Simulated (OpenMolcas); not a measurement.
# C13H11N (SMILES Cn1c2ccccc2c2ccccc21): a chain of runs

Aim: a single-point energy (singlet C13H11N, HF/ANO-XS-MB), then the energy (singlet C13H11N, CASSCF(6,6)/ANO-XS-VDZ), then the energy (singlet C13H11N, CASPT2(6,6)/ANO-XS-VDZ), then the energy (doublet C13H11N+, CASPT2(5,6)/ANO-XS-VDZ) of C13H11N. 

Program for the calculation: OpenMolcas 26.06.

**1. Starting point**

C13H11N: 25 atoms, total charge 0, spin state singlet. As SMILES, `Cn1c2ccccc2c2ccccc21`. The coordinates come from a GFN2-xTB relaxation.

Some bond lengths: C1–N2 1.434 Å, N2–C3 1.374 Å, C3–C4 1.388 Å, C4–C5 1.382 Å, C5–C6 1.393 Å, C6–C7 1.380 Å, C3–C8 1.416 Å, C7–C8 1.389 Å, C8–C9 1.435 Å, C9–C10 1.389 Å, C10–C11 1.380 Å, C11–C12 1.393 Å, C12–C13 1.381 Å, N2–C14 1.374 Å, C9–C14 1.416 Å, C13–C14 1.388 Å. Some angles: C1–N2–C3 125.7°, C1–N2–C14 125.7°, C3–N2–C14 108.6°, N2–C3–C4 129.7°, N2–C3–C8 109.4°, C4–C3–C8 120.9°, C3–C4–C5 117.9°, C4–C5–C6 121.5°, C5–C6–C7 120.9°, C6–C7–C8 118.7°.

**2. A single-point energy at HF/ANO-XS-MB (DKH2) (run 1)**

Contents of step1.inp:

```
&GATEWAY
  COORD
  25
  angstrom
  C       -1.449920      -1.422310       1.782760
  N       -0.667360      -0.659120       0.853830
  C       -0.951270       0.614860       0.423510
  C       -1.996740       1.457510       0.775640
  C       -2.042690       2.709560       0.193330
  C       -1.076810       3.122490      -0.721780
  C       -0.037020       2.288650      -1.081000
  C        0.031700       1.024980      -0.509520
  C        0.939650      -0.076750      -0.650320
  C        2.083310      -0.284280      -1.409930
  C        2.731450      -1.499130      -1.312650
  C        2.251660      -2.501770      -0.472670
  C        1.116240      -2.319920       0.293000
  C        0.461340      -1.099030       0.204730
  H       -0.805450      -2.115550       2.322360
  H       -2.232220      -1.993660       1.271570
  H       -1.918950      -0.753460       2.503810
  H       -2.757690       1.151390       1.477980
  H       -2.847290       3.382470       0.451520
  H       -1.149100       4.108490      -1.156180
  H        0.709200       2.608240      -1.792920
  H        2.453580       0.491320      -2.063490
  H        3.622090      -1.680920      -1.895660
  H        2.778050      -3.443710      -0.421370
  H        0.754230      -3.110350       0.933460
  BASIS
  ANO-XS-MB
  GROUP
  NoSym

&SEWARD
  RELATIVISTIC
  R02E00

&SCF
  PRORBITALS
  0
```

Run with:

```console
$ export MOLCAS_MEM=1860
$ pymolcas step1.inp > step1.log
```

The log of the run, shortened:

```text
--- Start Module: gateway ---
[...]
--- Stop Module: gateway /rc=_RC_ALL_IS_WELL_ ---
--- Start Module: seward ---
[...]
      Basis functions           81
--- Stop Module: seward /rc=_RC_ALL_IS_WELL_ ---
[...]
--- Start Module: scf ---
[...]
       Convergence after  12 Iterations
[...]
::    Total SCF energy                               -552.0323907764
[...]
      Total spin, S                                     0.0000000000
[...]
      Total electronic charge=   96.000000
      Total            charge=   -0.000000
[...]
      Dipole Moment (debye):
      Origin of the operator (angstrom)=    0.0772    0.0750   -0.0896
                   X= -1.1169E+00               Y= -1.0971E+00               Z=  1.3812E+00           Total=  2.0878E+00
      Quadrupole Moment (debye*angstrom):
[...]
--- Stop Module: scf /rc=_RC_ALL_IS_WELL_ ---
[...]
```

It took 8.4 s on 1 thread of Arm Neoverse V1, shared host; peak memory 0.46 GiB.

**3. The energy at CASSCF(6,6)/ANO-XS-VDZ (DKH2, RICD fitting) (run 2)**

Contents of step2.input:

```
&GATEWAY
  Coord
  25
  angstrom
  C       -1.449920      -1.422310       1.782760
  N       -0.667360      -0.659120       0.853830
  C       -0.951270       0.614860       0.423510
  C       -1.996740       1.457510       0.775640
  C       -2.042690       2.709560       0.193330
  C       -1.076810       3.122490      -0.721780
  C       -0.037020       2.288650      -1.081000
  C        0.031700       1.024980      -0.509520
  C        0.939650      -0.076750      -0.650320
  C        2.083310      -0.284280      -1.409930
  C        2.731450      -1.499130      -1.312650
  C        2.251660      -2.501770      -0.472670
  C        1.116240      -2.319920       0.293000
  C        0.461340      -1.099030       0.204730
  H       -0.805450      -2.115550       2.322360
  H       -2.232220      -1.993660       1.271570
  H       -1.918950      -0.753460       2.503810
  H       -2.757690       1.151390       1.477980
  H       -2.847290       3.382470       0.451520
  H       -1.149100       4.108490      -1.156180
  H        0.709200       2.608240      -1.792920
  H        2.453580       0.491320      -2.063490
  H        3.622090      -1.680920      -1.895660
  H        2.778050      -3.443710      -0.421370
  H        0.754230      -3.110350       0.933460
  Basis
  ANO-XS-MB
  Group
  NoSym

&SEWARD
  Relativistic
  R02E00

&RASSCF
  FileOrb
  $CurrDir/step1.ScfOrb
  Spin
  1
  Nactel
  6 0 0
  Inactive
  45
  Ras2
  6
  OrbListing
  Nothing
>>> COPY $Project.RunFile RUNFIL1
>>> COPY $Project.RasOrb INPORB

&GATEWAY
  Coord
  25
  angstrom
  C       -1.449920      -1.422310       1.782760
  N       -0.667360      -0.659120       0.853830
  C       -0.951270       0.614860       0.423510
  C       -1.996740       1.457510       0.775640
  C       -2.042690       2.709560       0.193330
  C       -1.076810       3.122490      -0.721780
  C       -0.037020       2.288650      -1.081000
  C        0.031700       1.024980      -0.509520
  C        0.939650      -0.076750      -0.650320
  C        2.083310      -0.284280      -1.409930
  C        2.731450      -1.499130      -1.312650
  C        2.251660      -2.501770      -0.472670
  C        1.116240      -2.319920       0.293000
  C        0.461340      -1.099030       0.204730
  H       -0.805450      -2.115550       2.322360
  H       -2.232220      -1.993660       1.271570
  H       -1.918950      -0.753460       2.503810
  H       -2.757690       1.151390       1.477980
  H       -2.847290       3.382470       0.451520
  H       -1.149100       4.108490      -1.156180
  H        0.709200       2.608240      -1.792920
  H        2.453580       0.491320      -2.063490
  H        3.622090      -1.680920      -1.895660
  H        2.778050      -3.443710      -0.421370
  H        0.754230      -3.110350       0.933460
  Basis
  ANO-XS-VDZ
  Group
  NoSym
  RICD

&SEWARD
  Relativistic
  R02E00
>>> COPY $Project.RunFile RUNFIL2

&EXPBAS

&RASSCF
  FileOrb
  $Project.ExpOrb
  Spin
  1
  Nactel
  6 0 0
  Inactive
  45
  Ras2
  6
  OrbListing
  Nothing
  OrbAppear
  Compact
```

Run with:

```console
$ export MOLCAS_MEM=1860
$ pymolcas step2.input > step2.log
```

The log of the run, shortened:

```text
--- Start Module: gateway ---
[...]
--- Stop Module: gateway /rc=_RC_ALL_IS_WELL_ ---
[...]
      Basis functions           81
[...]
      Number of active orbitals                  6
[...]
      Spin quantum number                      0.0
[...]
      Active orbitals                            6
[...]
      Number of CSFs                           175
[...]
      Number of root(s) required                 1
[...]
      Convergence after 30 iterations
[...]
      printout of CI-coefficients larger than  0.05 for root  1
      energy=    -552.089547
      conf/sym  111111     Coeff  Weight
             1  222000  -0.95136 0.90509
            11  220200   0.15547 0.02417
            18  2udud0  -0.10485 0.01099
            31  202020   0.10462 0.01094
            39  ud20ud   0.05667 0.00321
            40  ud2002   0.05242 0.00275
[...]
      Natural orbitals and occupation numbers for root  1
      sym 1:   1.950070   1.936700   1.917510   0.082643   0.064084   0.048992
      ************************************************************************************************************************
      *                                                    Final results                                                     *
[...]
::    RASSCF root number  1 Total energy:   -552.08954743
[...]
      Basis functions          148
[...]
--- Start Module: expbas ---
[...]
--- Stop Module: expbas /rc=_RC_ALL_IS_WELL_ ---
--- Start Module: rasscf ---
[...]
      Convergence after 15 iterations
[...]
      Natural orbitals and occupation numbers for root  1
      sym 1:   1.955103   1.939505   1.927156   0.073809   0.060391   0.044036
      ************************************************************************************************************************
      *                                                    Final results                                                     *
[...]
::    RASSCF root number  1 Total energy:   -553.23083753
[...]
      Total electronic charge=   96.000000
      Total            charge=   -0.000000
[...]
      Dipole Moment (debye):
      Origin of the operator (angstrom)=    0.0772    0.0750   -0.0896
                   X= -1.0094E+00               Y= -8.8699E-01               Z=  1.1797E+00           Total=  1.7881E+00
      Quadrupole Moment (debye*angstrom):
[...]
--- Stop Module: rasscf /rc=_RC_ALL_IS_WELL_ ---
[...]
```

It took 37 s on 1 thread of Arm Neoverse V1, shared host; peak memory 0.46 GiB.

Run 3 isn't shown in full; the table further down has it.

**4. The doublet cation: a single-point energy at CASPT2(5,6)/ANO-XS-VDZ (DKH2, RICD fitting, ipea shift 0.25 Eh, pt2 variant SS) (run 4)**

Contents of step4.inp:

```
&GATEWAY
Coord
25
angstrom
C       -1.449920      -1.422310       1.782760
N       -0.667360      -0.659120       0.853830
C       -0.951270       0.614860       0.423510
C       -1.996740       1.457510       0.775640
C       -2.042690       2.709560       0.193330
C       -1.076810       3.122490      -0.721780
C       -0.037020       2.288650      -1.081000
C        0.031700       1.024980      -0.509520
C        0.939650      -0.076750      -0.650320
C        2.083310      -0.284280      -1.409930
C        2.731450      -1.499130      -1.312650
C        2.251660      -2.501770      -0.472670
C        1.116240      -2.319920       0.293000
C        0.461340      -1.099030       0.204730
H       -0.805450      -2.115550       2.322360
H       -2.232220      -1.993660       1.271570
H       -1.918950      -0.753460       2.503810
H       -2.757690       1.151390       1.477980
H       -2.847290       3.382470       0.451520
H       -1.149100       4.108490      -1.156180
H        0.709200       2.608240      -1.792920
H        2.453580       0.491320      -2.063490
H        3.622090      -1.680920      -1.895660
H        2.778050      -3.443710      -0.421370
H        0.754230      -3.110350       0.933460
Basis = ANO-XS-VDZ
Group = NoSym
RICD
&SEWARD
Relativistic = R02E00
&RASSCF
FileOrb = $CurrDir/step2.RasOrb
Spin = 2
Nactel = 5 0 0
Inactive = 45
Ras2 = 6
OrbListing = Nothing
OrbAppear = Compact
&CASPT2
Imaginary = 0.2
```

Run with:

```console
$ export MOLCAS_MEM=1860
$ pymolcas step4.inp > step4.log
```

The log of the run, shortened:

```text
--- Start Module: gateway ---
[...]
--- Stop Module: gateway /rc=_RC_ALL_IS_WELL_ ---
[...]
      Basis functions          148
[...]
--- Start Module: rasscf ---
[...]
      Number of active orbitals                  6
[...]
      Spin quantum number                      0.5
[...]
      Active orbitals                            6
[...]
      Number of CSFs                           210
[...]
      Number of root(s) required                 1
[...]
      Convergence after 78 iterations
[...]
      printout of CI-coefficients larger than  0.05 for root  1
      energy=    -552.974547
      conf/sym  111111     Coeff  Weight
             1  22u000  -0.95298 0.90816
             8  2ud0u0  -0.12411 0.01540
            10  u2du00   0.10742 0.01154
            23  2uu0d0  -0.07145 0.00510
            25  u2ud00   0.06265 0.00393
            52  20u020  -0.11428 0.01306
[...]
      Natural orbitals and occupation numbers for root  1
      sym 1:   1.940367   1.920733   1.000465   0.056463   0.074471   0.007501
      ************************************************************************************************************************
      *                                                    Final results                                                     *
[...]
::    RASSCF root number  1 Total energy:   -552.97454726
[...]
      Total electronic charge=   95.000000
      Total            charge=    1.000000
[...]
      Dipole Moment (debye):
      Origin of the operator (angstrom)=    0.0772    0.0750   -0.0896
                   X= -2.3418E+00               Y= -1.8880E-01               Z=  1.7463E+00           Total=  2.9273E+00
      Center of Charge (angstrom)
[...]
--- Stop Module: rasscf /rc=_RC_ALL_IS_WELL_ ---
[...]
--- Start Module: caspt2 ---
[...]
      E2 (Variational):          -1.1425893117
      Total energy:            -554.1171365711
[...]
      Reference weight:           0.68233
[...]
::    CASPT2 Root  1     Total energy:   -554.11713657
[...]
--- Stop Module: caspt2 /rc=_RC_ALL_IS_WELL_ ---
[...]
```

Wall time 1.7 min (1 thread of Arm Neoverse V1, shared host); peak memory 0.15 GiB.

**5. All runs side by side**

```csv
run,level,integral approximation,active rule,partner,energy (Eh),dipole moment (D) of the reference,wall time
1,HF/ANO-XS-MB (DKH2),none,–,base,-552.032391,2.09,8.4 s
2,"CASSCF(6,6)/ANO-XS-VDZ (DKH2, RICD fitting)",RICD,frontier window,base,-553.230838,1.79,37 s
3,"CASPT2(6,6)/ANO-XS-VDZ (DKH2, RICD fitting, ipea shift 0.25 Eh, pt2 variant SS)",RICD,frontier window,base,-554.375706,1.79,26 s
4,"CASPT2(5,6)/ANO-XS-VDZ (DKH2, RICD fitting, ipea shift 0.25 Eh, pt2 variant SS)",RICD,frontier window,cation,–,–,1.7 min
```

**6. What came out**

```
                                                     quantity          value
                  run 3, CASPT2(6,6)/ANO-XS-VDZ: total energy  -554.37571 Eh
run 3, CASPT2(6,6)/ANO-XS-VDZ: dipole moment (CASSCF density)         1.79 D
```

What this shows: In run 1 the basis is minimal, so the values are rough. All runs together took 2.9 min, the longest 1.7 min. 1 of the 4 runs ended normally but are set aside, since settings or state are in doubt.
